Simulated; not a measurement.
# ReRu: one candidate structure, part 2 of 3

Where does ReRu go from the start given, AuCd (B19) type (Pmma, No. 51)?

DFT PBE, scalar-relativistic, plane waves, PAW. Earlier steps stand in the parts before.

## 3. A loose first relaxation

input.yaml

```yaml
crystal:
  lattice:
    - [4.3296266001, 0.0, 0.0]
    - [0.0, 2.8651940736, 0.0]
    - [0.0, 0.0, 4.4205851421]
  atoms:
    - { symbol: Re, position: [0.75, 0.0, 0.687] }
    - { symbol: Re, position: [0.25, 0.0, 0.313] }
    - { symbol: Ru, position: [0.75, 0.5, 0.188] }
    - { symbol: Ru, position: [0.25, 0.5, 0.812] }
basis:
  ecutwfc: 420
kpoints:
  mp_grid: { grid: [4, 6, 4] }
hamiltonian:
  xc: pbe
scf:
  occupations: { method: gaussian, width: 0.1 }
  lower_state_search: "off"
output:
  forces: true
  stress: true
  eigenvalues: true
relax:
  adjacent_minimum: "off"
  f_tol: 0.04
  max_steps: 70
  cell: { stress_tol: 0.4 }
```

On the command line:

```
> dft run input.yaml --threads 1 --pin off --max-ram 2560MiB --backend cpu --events-out ev --progress --plain --runs-dir out
```

The program printed:

```text
Warning: RAYON_NUM_THREADS=1 ignored (pool sized by the plan → 1); use --threads N
Engine: dft, x86_64-unknown-linux-gnu
Pseudopotentials: kind: paw
Pseudopotential: Re, paw, valence charge 15, recommended cutoff 420 eV (normal), Re.paw
Pseudopotential: Ru, paw, valence charge 16, recommended cutoff 420 eV (normal), Ru.paw
Functional definition: PBE
  parameter kappa = 0.804
  parameter beta = 0.06672455060314922
  exchange = pbe_x(kappa = kappa, mu = beta*pi^2/3)
  correlation = pbe_c(beta = beta)
Crystal: 4 atoms, lattice volume = 54.838 Å³
Basis set: ecut = 420 eV, 1065 PW (Γ), exchange–correlation on 60×40×60 points (8 copies of the dense FFT grid, shifted against one another)
Bands: 38, of which v1, the nominal top of the filled ones, is band 31 counted from 1 (30 counted from 0)
Symmetry: 8 space group operations
Space group: Pmma (ITA 51), of the structure as read, at distance tolerance 3.8e-5 Å
k-points: 36 of 96
Non-local potential: Re, projectors of the file, l = 0: 3, l = 1: 2, l = 2: 2, l = 3: 1
Non-local potential: Ru, projectors of the file, l = 0: 3, l = 1: 2, l = 2: 2, l = 3: 1
PAW form: soft (Blöchl's): semilocal exchange-correlation on the pseudo side does not see the compensation charge
PAW one-centre angular grid: Re, 590 points (default); XC on 64 Gauss nodes
PAW one-centre angular grid: Ru, 590 points (default); XC on 64 Gauss nodes
Initial density: superposition of atomic densities (neutral atoms: chi_scale 0, normalization atom), corrected by the library's trained network
Initial wavefunctions: pseudopotential atomic-orbital guess
Functional: x = pbe(κ = 0.804, μ = 0.2195149727645171), c = pbe(β = 0.06672455060314922)
SCF iter   1: F=—  HF=-33493.292705 eV  |F-HF|=—  |Δ(HF+E_count)|=         —  Δρ=9.18e-3  dr2=2.60e-2  ethr=1.77e-3  ⟨swp⟩=5.2  Hψ=4665  notcnv=0
preconditioner: auto → Kerker (q_TF=auto, 2.785 Å⁻¹)  [metal: Δε(μ)=0.071 eV  Ē_g=5.623 eV  σ=0.100 eV  W_gap=0.36  n_scr=18 (ndim 8)  ℏωp=27.5 eV  f_vac=0.000  D(μ)=2.45/eV (n_scr^D=18)]
SCF iter   2: F=—  HF=-33493.295366 eV  |F-HF|=—  |Δ(HF+E_count)|=   2.66e-3  Δρ=5.17e-3  dr2=8.27e-3  ethr=4.19e-5  ⟨swp⟩=1.9  Hψ=2009  notcnv=0
SCF iter   3: F=—  HF=-33493.296390 eV  |F-HF|=—  |Δ(HF+E_count)|=   1.02e-3  Δρ=5.37e-4  dr2=1.43e-4  ethr=1.33e-5  ⟨swp⟩=2.3  Hψ=2025  notcnv=0
SCF iter   4: F=—  HF=-33493.296368 eV  |F-HF|=—  |Δ(HF+E_count)|=   2.15e-5  Δρ=9.63e-5  dr2=5.10e-6  ethr=2.30e-7  ⟨swp⟩=2.0  Hψ=2033  notcnv=0
SCF iter   5: F=—  HF=-33493.296334 eV  |F-HF|=—  |Δ(HF+E_count)|=   3.38e-5  Δρ=3.58e-5  dr2=9.52e-7  ethr=8.23e-9  ⟨swp⟩=2.1  Hψ=2164  notcnv=0
SCF iter   6: F=-33493.296334 eV  HF=-33493.296334 eV  |F-HF|=1.71e-8  |Δ(HF+E_count)|=   1.31e-7  Δρ=9.46e-6  dr2=3.80e-8  ethr=1.61e-10  ⟨swp⟩=5.9  Hψ=5766  notcnv=0
SCF 1 converged in 6 iterations: F = -33493.296334 eV  dr2 = 3.80e-8
relax step   1: F+E_penalty+E_count = -33493.29633427 eV  Δ(F+E_penalty+E_count) = +0.000e0 eV  max|allowed force component| = 1.087e0 eV/Å  Δτ_max = 0.0000 Å  P = +17.565 GPa  Ω = 54.838 Å³  (6 SCF iters, dr2 threshold 1.00e-7 eV, accepted)
Crystal: 4 atoms, lattice volume = 57.640 Å³
Basis set: ecut = 420 eV, 1133 PW (Γ), exchange–correlation on 60×40×60 points (8 copies of the dense FFT grid, shifted against one another)
Initial density: handed on by an earlier stage of this run
Initial wavefunctions: those handed on with the density
iter 1 solved again at ethr=3.14e-4 eV; its pass at ethr=3.10e-3 eV (dr2=1.95e-1 eV) is discarded
SCF iter   1: F=—  HF=-33493.918560 eV  |F-HF|=—  |Δ(HF+E_count)|=         —  Δρ=1.68e-2  dr2=1.98e-1  ethr=3.14e-4  ⟨swp⟩=1.0  Hψ=6208  notcnv=0
preconditioner: auto → Kerker (q_TF=auto, 2.762 Å⁻¹)  [metal: Δε(μ)=0.026 eV  Ē_g=5.330 eV  σ=0.100 eV  W_gap=0.14  n_scr=20 (ndim 8)  ℏωp=26.8 eV  f_vac=0.000  D(μ)=2.28/eV (n_scr^D=18)]
SCF iter   2: F=—  HF=-33493.892976 eV  |F-HF|=—  |Δ(HF+E_count)|=   2.56e-2  Δρ=9.20e-3  dr2=5.96e-2  ethr=3.14e-4  ⟨swp⟩=1.0  Hψ=1368  notcnv=0
SCF iter   3: F=—  HF=-33493.881483 eV  |F-HF|=—  |Δ(HF+E_count)|=   1.15e-2  Δρ=1.44e-3  dr2=7.18e-4  ethr=9.62e-5  ⟨swp⟩=2.2  Hψ=1882  notcnv=0
SCF iter   4: F=—  HF=-33493.881427 eV  |F-HF|=—  |Δ(HF+E_count)|=   5.61e-5  Δρ=2.36e-4  dr2=2.08e-5  ethr=1.16e-6  ⟨swp⟩=2.1  Hψ=2259  notcnv=0
SCF iter   5: F=—  HF=-33493.881417 eV  |F-HF|=—  |Δ(HF+E_count)|=   1.02e-5  Δρ=9.50e-5  dr2=5.44e-6  ethr=3.36e-8  ⟨swp⟩=2.0  Hψ=1857  notcnv=0
SCF iter   6: F=-33493.881416 eV  HF=-33493.881416 eV  |F-HF|=1.42e-7  |Δ(HF+E_count)|=   6.44e-7  Δρ=2.34e-5  dr2=2.66e-7  ethr=6.45e-10  ⟨swp⟩=3.1  Hψ=5546  notcnv=0
the search or the solves at the SCF's close seem to have found levels that the self-consistency loop had missed (the run counts 1). By its estimate they hold under 1e-12 electrons; where the run keeps them, the occupations were computed again with them
SCF 2 converged in 6 iterations: F = -33493.881416 eV  dr2 = 2.66e-7
relax step   2: F+E_penalty+E_count = -33493.88141633 eV  Δ(F+E_penalty+E_count) = -5.851e-1 eV  max|allowed force component| = 2.389e-1 eV/Å  Δτ_max = 0.0593 Å  P = -2.672 GPa  Ω = 57.640 Å³  energy of the carried Pulay correction = -2.261e-3 eV  (6 SCF iters, dr2 threshold 4.00e-7 eV, accepted)
Crystal: 4 atoms, lattice volume = 56.250 Å³
Basis set: ecut = 420 eV, 1105 PW (Γ), exchange–correlation on 60×40×60 points (8 copies of the dense FFT grid, shifted against one another)
iter 1 solved again at ethr=1.15e-4 eV; its pass at ethr=3.10e-3 eV (dr2=7.13e-2 eV) is discarded
SCF iter   1: F=—  HF=-33493.924599 eV  |F-HF|=—  |Δ(HF+E_count)|=         —  Δρ=1.02e-2  dr2=7.19e-2  ethr=1.15e-4  ⟨swp⟩=1.1  Hψ=6824  notcnv=0
preconditioner: auto → Kerker (q_TF=auto, 2.773 Å⁻¹)  [metal: Δε(μ)=0.021 eV  Ē_g=5.480 eV  σ=0.100 eV  W_gap=0.12  n_scr=20 (ndim 8)  ℏωp=27.1 eV  f_vac=0.000  D(μ)=3.21/eV (n_scr^D=38)]
SCF iter   2: F=—  HF=-33493.915933 eV  |F-HF|=—  |Δ(HF+E_count)|=   8.67e-3  Δρ=5.50e-3  dr2=2.17e-2  ethr=1.15e-4  ⟨swp⟩=1.0  Hψ=1368  notcnv=0
SCF iter   3: F=—  HF=-33493.911860 eV  |F-HF|=—  |Δ(HF+E_count)|=   4.07e-3  Δρ=8.71e-4  dr2=2.85e-4  ethr=3.50e-5  ⟨swp⟩=2.2  Hψ=1786  notcnv=0
SCF iter   4: F=—  HF=-33493.911466 eV  |F-HF|=—  |Δ(HF+E_count)|=   3.95e-4  Δρ=1.46e-4  dr2=6.73e-6  ethr=4.60e-7  ⟨swp⟩=2.1  Hψ=2232  notcnv=0
SCF iter   5: F=—  HF=-33493.911466 eV  |F-HF|=—  |Δ(HF+E_count)|=   4.69e-7  Δρ=5.32e-5  dr2=1.14e-6  ethr=1.09e-8  ⟨swp⟩=2.3  Hψ=2079  notcnv=0
SCF iter   6: F=-33493.911466 eV  HF=-33493.911466 eV  |F-HF|=1.89e-8  |Δ(HF+E_count)|=   1.84e-8  Δρ=8.84e-6  dr2=4.24e-8  ethr=6.45e-10  ⟨swp⟩=4.9  Hψ=5494  notcnv=0
SCF 3 converged in 6 iterations: F = -33493.911466 eV  dr2 = 4.24e-8
relax step   3: F+E_penalty+E_count = -33493.91146633 eV  Δ(F+E_penalty+E_count) = -3.005e-2 eV  max|allowed force component| = 9.596e-2 eV/Å  Δτ_max = 0.0270 Å  P = +5.979 GPa  Ω = 56.250 Å³  energy of the carried Pulay correction = -1.153e-3 eV  (6 SCF iters, dr2 threshold 4.00e-7 eV, accepted)
Crystal: 4 atoms, lattice volume = 57.069 Å³
iter 1 solved again at ethr=2.23e-5 eV; its pass at ethr=3.10e-3 eV (dr2=1.38e-2 eV) is discarded
SCF iter   1: F=—  HF=-33493.977474 eV  |F-HF|=—  |Δ(HF+E_count)|=         —  Δρ=4.64e-3  dr2=1.43e-2  ethr=2.23e-5  ⟨swp⟩=2.2  Hψ=6453  notcnv=0
preconditioner: auto → Kerker (q_TF=auto, 2.766 Å⁻¹)  [metal: Δε(μ)=0.058 eV  Ē_g=5.375 eV  σ=0.100 eV  W_gap=0.30  n_scr=20 (ndim 8)  ℏωp=26.9 eV  f_vac=0.000  D(μ)=2.88/eV (n_scr^D=34)]
SCF iter   2: F=—  HF=-33493.975812 eV  |F-HF|=—  |Δ(HF+E_count)|=   1.66e-3  Δρ=2.46e-3  dr2=3.94e-3  ethr=2.23e-5  ⟨swp⟩=1.0  Hψ=1368  notcnv=0
SCF iter   3: F=—  HF=-33493.975093 eV  |F-HF|=—  |Δ(HF+E_count)|=   7.19e-4  Δρ=3.77e-4  dr2=5.81e-5  ethr=6.35e-6  ⟨swp⟩=2.0  Hψ=1747  notcnv=0
SCF iter   4: F=—  HF=-33493.974786 eV  |F-HF|=—  |Δ(HF+E_count)|=   3.07e-4  Δρ=6.18e-5  dr2=1.39e-6  ethr=9.37e-8  ⟨swp⟩=2.3  Hψ=2168  notcnv=0
iter 5 did not close the SCF: its close was put off for the readings that it lacked (scf_convergence_deferred on its scf_iter line)
SCF iter   5: F=-33493.974786 eV  HF=-33493.974786 eV  |F-HF|=5.20e-8  |Δ(HF+E_count)|=   7.70e-9  Δρ=1.75e-5  dr2=1.24e-7  ethr=2.25e-9  ⟨swp⟩=2.3  Hψ=2147  notcnv=0
SCF iter   6: F=-33493.974786 eV  HF=-33493.974786 eV  |F-HF|=5.75e-10  |Δ(HF+E_count)|=   6.70e-9  Δρ=3.03e-6  dr2=3.44e-9  ethr=2.00e-10  ⟨swp⟩=2.1  Hψ=4135  notcnv=0
SCF 4 converged in 6 iterations: F = -33493.974786 eV  dr2 = 3.44e-9
relax step   4: F+E_penalty+E_count = -33493.97478556 eV  Δ(F+E_penalty+E_count) = -6.332e-2 eV  max|allowed force component| = 1.520e-1 eV/Å  Δτ_max = 0.0052 Å  P = +0.531 GPa  Ω = 57.069 Å³  energy of the carried Pulay correction = -1.810e-3 eV  (6 SCF iters, dr2 threshold 4.00e-7 eV, accepted)
Crystal: 4 atoms, lattice volume = 57.218 Å³
iter 1 solved again at ethr=2.39e-6 eV; its pass at ethr=3.10e-3 eV (dr2=1.48e-3 eV) is discarded
SCF iter   1: F=—  HF=-33493.977009 eV  |F-HF|=—  |Δ(HF+E_count)|=         —  Δρ=1.40e-3  dr2=1.55e-3  ethr=2.39e-6  ⟨swp⟩=2.0  Hψ=5586  notcnv=0
preconditioner: auto → Kerker (q_TF=auto, 2.765 Å⁻¹)  [metal: Δε(μ)=0.006 eV  Ē_g=5.363 eV  σ=0.100 eV  W_gap=0.03  n_scr=20 (ndim 8)  ℏωp=26.9 eV  f_vac=0.000  D(μ)=2.81/eV (n_scr^D=22)]
SCF iter   2: F=—  HF=-33493.976849 eV  |F-HF|=—  |Δ(HF+E_count)|=   1.60e-4  Δρ=7.41e-4  dr2=4.09e-4  ethr=2.39e-6  ⟨swp⟩=1.0  Hψ=1368  notcnv=0
SCF iter   3: F=—  HF=-33493.976785 eV  |F-HF|=—  |Δ(HF+E_count)|=   6.47e-5  Δρ=1.21e-4  dr2=6.30e-6  ethr=6.60e-7  ⟨swp⟩=1.7  Hψ=1634  notcnv=0
SCF iter   4: F=—  HF=-33493.976547 eV  |F-HF|=—  |Δ(HF+E_count)|=   2.37e-4  Δρ=1.87e-5  dr2=1.12e-7  ethr=6.45e-10  ⟨swp⟩=3.2  Hψ=5606  notcnv=0
iter 5 did not close the SCF: its close was put off for the readings that it lacked (scf_convergence_deferred on its scf_iter line)
SCF iter   5: F=-33493.976547 eV  HF=-33493.976547 eV  |F-HF|=3.78e-9  |Δ(HF+E_count)|=   1.04e-8  Δρ=6.26e-6  dr2=1.37e-8  ethr=1.81e-10  ⟨swp⟩=2.7  Hψ=2422  notcnv=0
SCF iter   6: F=-33493.976547 eV  HF=-33493.976547 eV  |F-HF|=2.62e-10  |Δ(HF+E_count)|=  1.31e-10  Δρ=1.16e-6  dr2=5.77e-10  ethr=2.21e-11  ⟨swp⟩=1.9  Hψ=3857  notcnv=0
SCF 5 converged in 6 iterations: F = -33493.976547 eV  dr2 = 5.77e-10
relax step   5: F+E_penalty+E_count = -33493.97654719 eV  Δ(F+E_penalty+E_count) = -1.762e-3 eV  max|allowed force component| = 4.032e-2 eV/Å  Δτ_max = 0.0065 Å  P = -0.400 GPa  Ω = 57.218 Å³  energy of the carried Pulay correction = -1.928e-3 eV  (6 SCF iters, dr2 threshold 4.00e-7 eV, accepted)
Crystal: 4 atoms, lattice volume = 57.115 Å³
iter 1 solved again at ethr=4.54e-7 eV; its pass at ethr=3.10e-3 eV (dr2=2.82e-4 eV) is discarded
SCF iter   1: F=—  HF=-33493.977056 eV  |F-HF|=—  |Δ(HF+E_count)|=         —  Δρ=5.45e-4  dr2=2.80e-4  ethr=4.54e-7  ⟨swp⟩=2.0  Hψ=5436  notcnv=0
preconditioner: auto → Kerker (q_TF=auto, 2.766 Å⁻¹)  [metal: Δε(μ)=0.005 eV  Ē_g=5.376 eV  σ=0.100 eV  W_gap=0.03  n_scr=20 (ndim 8)  ℏωp=26.9 eV  f_vac=0.000  D(μ)=2.80/eV (n_scr^D=22)]
SCF iter   2: F=—  HF=-33493.976815 eV  |F-HF|=—  |Δ(HF+E_count)|=   2.41e-4  Δρ=2.93e-4  dr2=8.20e-5  ethr=4.52e-7  ⟨swp⟩=1.0  Hψ=1368  notcnv=0
SCF iter   3: F=—  HF=-33493.976804 eV  |F-HF|=—  |Δ(HF+E_count)|=   1.10e-5  Δρ=4.23e-5  dr2=1.59e-6  ethr=1.32e-7  ⟨swp⟩=1.2  Hψ=1374  notcnv=0
iter 4 did not close the SCF: its close was put off for the readings that it lacked (scf_convergence_deferred on its scf_iter line)
SCF iter   4: F=-33493.976804 eV  HF=-33493.976804 eV  |F-HF|=6.18e-8  |Δ(HF+E_count)|=   4.12e-7  Δρ=9.31e-6  dr2=8.69e-8  ethr=2.56e-9  ⟨swp⟩=2.2  Hψ=1814  notcnv=0
iter 5 did not close the SCF: its close was put off for the readings that it lacked (scf_convergence_deferred on its scf_iter line)
SCF iter   5: F=-33493.976804 eV  HF=-33493.976804 eV  |F-HF|=5.17e-9  |Δ(HF+E_count)|=   1.71e-8  Δρ=2.52e-6  dr2=7.05e-9  ethr=1.40e-10  ⟨swp⟩=2.0  Hψ=2221  notcnv=0
SCF iter   6: F=-33493.976804 eV  HF=-33493.976804 eV  |F-HF|=1.02e-10  |Δ(HF+E_count)|=   1.48e-9  Δρ=7.73e-7  dr2=2.41e-10  ethr=1.14e-11  ⟨swp⟩=1.6  Hψ=3673  notcnv=0
SCF 6 converged in 6 iterations: F = -33493.976804 eV  dr2 = 2.41e-10
relax step   6: F+E_penalty+E_count = -33493.97680382 eV  Δ(F+E_penalty+E_count) = -2.566e-4 eV  max|allowed force component| = 6.912e-3 eV/Å  Δτ_max = 0.0023 Å  P = +0.239 GPa  Ω = 57.115 Å³  energy of the carried Pulay correction = -1.846e-3 eV  (6 SCF iters, dr2 threshold 4.00e-7 eV, accepted)
Basis set: ecut = 420 eV, 1133 PW (Γ), exchange–correlation on 60×40×64 points (8 copies of the dense FFT grid, shifted against one another)
Initial wavefunctions: pseudopotential atomic-orbital guess (no wavefunctions were taken with the density)
iter 1 solved again at ethr=9.83e-8 eV; its pass at ethr=3.10e-3 eV (dr2=6.10e-5 eV) is discarded
SCF iter   1: F=—  HF=-33493.979264 eV  |F-HF|=—  |Δ(HF+E_count)|=         —  Δρ=3.79e-4  dr2=4.68e-6  ethr=9.83e-8  ⟨swp⟩=3.0  Hψ=8218  notcnv=0
preconditioner: auto → Kerker (q_TF=auto, 2.766 Å⁻¹)  [metal: Δε(μ)=0.004 eV  Ē_g=5.376 eV  σ=0.100 eV  W_gap=0.02  n_scr=20 (ndim 8)  ℏωp=26.9 eV  f_vac=0.000  D(μ)=2.79/eV (n_scr^D=22)]
SCF iter   2: F=—  HF=-33493.979233 eV  |F-HF|=—  |Δ(HF+E_count)|=   3.12e-5  Δρ=1.95e-4  dr2=1.24e-6  ethr=7.55e-9  ⟨swp⟩=1.0  Hψ=1368  notcnv=0
SCF iter   3: F=—  HF=-33493.979253 eV  |F-HF|=—  |Δ(HF+E_count)|=   2.05e-5  Δρ=7.67e-6  dr2=8.10e-9  ethr=2.00e-9  ⟨swp⟩=2.1  Hψ=2403  notcnv=0
iter 4 did not close the SCF: its close was put off for the readings that it lacked (scf_convergence_deferred on its scf_iter line)
SCF iter   4: F=-33493.979253 eV  HF=-33493.979253 eV  |F-HF|=2.91e-11  |Δ(HF+E_count)|=   8.32e-9  Δρ=1.02e-6  dr2=2.34e-10  ethr=1.31e-11  ⟨swp⟩=2.3  Hψ=2113  notcnv=0
iter 5 did not close the SCF: its close was put off for the readings that it lacked (scf_convergence_deferred on its scf_iter line)
SCF iter   5: F=-33493.979253 eV  HF=-33493.979253 eV  |F-HF|=7.28e-12  |Δ(HF+E_count)|=  4.37e-11  Δρ=1.52e-7  dr2=1.13e-11  ethr=1.00e-12  ⟨swp⟩=1.1  Hψ=1371  notcnv=0
SCF iter   6: F=-33493.979253 eV  HF=-33493.979253 eV  |F-HF|=1.46e-11  |Δ(HF+E_count)|=  1.46e-11  Δρ=2.80e-8  dr2=4.46e-13  ethr=1.00e-12  ⟨swp⟩=1.8  Hψ=3190  notcnv=0
SCF 7 converged in 6 iterations: F = -33493.979253 eV  dr2 = 4.46e-13
relax step   7: F+E_penalty+E_count = -33493.97925309 eV  Δ(F+E_penalty+E_count) = -2.449e-3 eV  max|allowed force component| = 6.830e-3 eV/Å  Δτ_max = 0.0000 Å  P = +0.276 GPa  Ω = 57.115 Å³  stress off target by 3.42e-1 GPa  SCF on the basis re-selected at this cell (its energy is not comparable with the rows above)  (6 SCF iters)
basis re-selected at this cell: Δ(F+E_penalty+E_count) = -2.449e-3 eV, ΔP = +0.037 GPa vs the last step (what re-selecting the basis moved, of the pressure what is left beyond the Pulay correction that the steps carried, after the strain that the cell walked since its last selection, with what the two solves' SCF thresholds leave and, on support functions, any second-order correction that the steps lacked; it is no measure of the basis error at this ecutwfc). The dense FFT grid was sized anew with the basis: this SCF ran on 30×20×32 points, the steps before it on 30×20×30, so part of this shift can come from that change (see relax.cell in the input reference). This SCF's stress stands 3.42e-1 GPa from its target on what of the cell is left free (relax.cell.stress_tol is 4.00e-1 GPa) and its largest allowed force component is 6.83e-3 eV/Å (relax.f_tol is 4.00e-2 eV/Å): within both
SCF converged after 6 iterations
Free energy (F): -33493.979253 eV
Harris-Foulkes:  -33493.979253 eV  (|F-HF|=1.46e-11)
Internal energy: -33493.965314 eV  (E = F + TS)
E sigma→0 (E₀):  -33493.972283 eV
Entropy (-TS):   -0.013940 eV (-3.485 meV/atom)
Fermi energy:    23.416873 eV
--- Per-component energies (eV) ---
  E_band       = -263.196415
  E_kinetic    = 2108.797858
  E_local      = -4094.986684  (includes V_loc(G=0)·N_el)
  E_nonlocal   = 782.712662
  E_hartree    = 1378.321967
  E_xc         = -1189.016263
  E_vxc        = -1086.635804  (∫ρ·V_xc dr)
  E_paw        = -24239.111822  (= ΣΔE_a)
  E_vpaw       = -729.727877  (= ΣTr[D̂ρ^β])
  E_aug_tail   = -0.000501  (compensation charges beyond the density's cutoff)
  E_ewald      = -8240.682530
  E_smearing   = -0.013940  (= −TS)
  E_closure    = -0.000000  (closes the sum)
  Σ components = -33493.979253   (vs F -33493.979253, Δ=0.00e0)
--- Forces (eV/Å), atoms counted from 1 ---
  atom   1  Re     0.00000000     0.00000000     0.00682962
  atom   2  Re     0.00000000     0.00000000    -0.00682962
  atom   3  Ru     0.00000000     0.00000000    -0.00220148
  atom   4  Ru     0.00000000     0.00000000     0.00220148
  max |Σ_I F_I| component: 8.67e-19 eV/Å
--- Stress (GPa, compression-positive) ---
        0.341575       0.000000       0.000000
        0.000000       0.172298       0.000000
        0.000000       0.000000       0.314339
  P = ⅓ Tr σ = 0.2761 GPa (2.761 kbar)
--- Band table (eV; the first three rows and the last of 36) ---
  k-point 0: bands = ["-56.5016", "-56.4539", "-49.2168", "-49.1695", "-19.5789", "-19.4608", "-19.2877", "-19.1962", "-19.0134", "-18.9218", "-18.3812", "-18.3282", "-18.1406", "-18.0251", "-18.0188", "-18.0035", "14.5277", "17.0874", "17.5350", "18.0164", "18.0996", "20.8804", "21.2353", "21.4241", "21.5359", "21.9744", "22.0341", "22.0418", "22.2401", "22.5654", "22.6174", "23.0135", "24.4750", "25.6762", "25.9595", "26.2718", "26.7227", "26.8840"]
  k-point 1: bands = ["-56.5012", "-56.4542", "-49.2173", "-49.1695", "-19.5422", "-19.3829", "-19.2451", "-19.2272", "-18.9986", "-18.9280", "-18.4066", "-18.3700", "-18.2172", "-18.0387", "-18.0246", "-17.9938", "15.0979", "17.3786", "17.7924", "18.0741", "18.5649", "20.6806", "21.0756", "21.1823", "21.7269", "21.7477", "21.8686", "22.0916", "22.2492", "22.3578", "22.3698", "22.4682", "23.1895", "25.3537", "25.7713", "25.7994", "26.0575", "26.9109"]
  k-point 2: bands = ["-56.5008", "-56.4545", "-49.2179", "-49.1694", "-19.4883", "-19.3105", "-19.2882", "-19.1581", "-18.9782", "-18.9397", "-18.5000", "-18.3595", "-18.3045", "-18.0522", "-18.0242", "-17.9906", "16.1545", "16.9542", "18.2635", "18.3753", "19.8984", "19.9008", "20.1508", "20.4467", "21.4995", "21.5360", "21.6343", "21.6783", "22.5429", "22.7197", "22.7355", "23.0202", "23.0308", "23.9739", "24.1807", "24.6106", "26.1421", "26.9405"]
  k-point 35: bands = ["-56.4402", "-56.4402", "-49.1523", "-49.1523", "-19.5178", "-19.5178", "-19.4878", "-19.4878", "-19.0521", "-19.0521", "-18.4603", "-18.4603", "-18.3553", "-18.3553", "-18.1269", "-18.1269", "17.3211", "17.3211", "17.4856", "17.4856", "19.2457", "19.2457", "19.2583", "19.2583", "22.8184", "22.8184", "23.4793", "23.4793", "24.0950", "24.0950", "24.5876", "24.5876", "25.6305", "25.6305", "26.7983", "26.7983", "27.2837", "27.2837"]
--- Relaxed structure (6 steps of the walk, 6 accepted, 1 SCFs on fresh bases) ---
  F+E_penalty+E_count = -33493.97925309 eV   max|allowed force component| = 6.830e-3 eV/Å   (the final SCF, on the basis selected at the relaxed cell)
  cell:  # Å, volume = 57.1148 Å³
    - [4.372831308538989, 0.0, 0.0]
    - [0.0, 2.760517468749917, 0.0]
    - [0.0, 0.0, 4.731464483492632]
  atoms:
    - { symbol: Re, position: [0.75, 2.087438094365811e-35, 0.6699772270647698] }
    - { symbol: Re, position: [0.25, 3.8204055689336536e-35, 0.33002277293523047] }
    - { symbol: Ru, position: [0.75, 0.5, 0.1727831717650088] }
    - { symbol: Ru, position: [0.25, 0.5, 0.8272168282349912] }
```

Run time: 8.3 s. Hardware: 1 thread of AMD EPYC 9B45 (Zen 5), shared host; peak memory 0.44 GiB.

Step by step:

| step | energy from step 1 (eV/cell) | largest force component (eV/Å) | pressure (GPa) | volume (Å³) |
| --- | --- | --- | --- | --- |
| 1 | 0.0000 | 1.0874 | 17.56 | 54.84 |
| 2 | -0.5851 | 0.2389 | -2.67 | 57.64 |
| 3 | -0.6151 | 0.0960 | 5.98 | 56.25 |
| 4 | -0.6785 | 0.1520 | 0.53 | 57.07 |
| 5 | -0.6802 | 0.0403 | -0.40 | 57.22 |
| 6 | -0.6805 | 0.0069 | 0.24 | 57.11 |
| 7 | -0.6829 | 0.0068 | 0.28 | 57.11 |

Step 1 is the start. Step 7 repeats the geometry before it on a plane-wave basis chosen anew for that cell, so its energy need not be comparable with the rows above.

|  | before | after | change |
| --- | --- | --- | --- |
| a (Å) | 4.330 | 4.373 | +1.0 % |
| b (Å) | 2.865 | 2.761 | -3.7 % |
| c (Å) | 4.421 | 4.731 | +7.0 % |
| volume (Å³/atom) | 13.71 | 14.28 | +4.2 % |
| shortest distance (Å) | 2.630 | 2.691 | +2.3 % |
| space group (0.01 Å) | Pmma | Pmma | same |

The run keeps the 8 symmetry operations of the start, so it could not have lowered the symmetry.

(Part 2 of 3 ends here.)
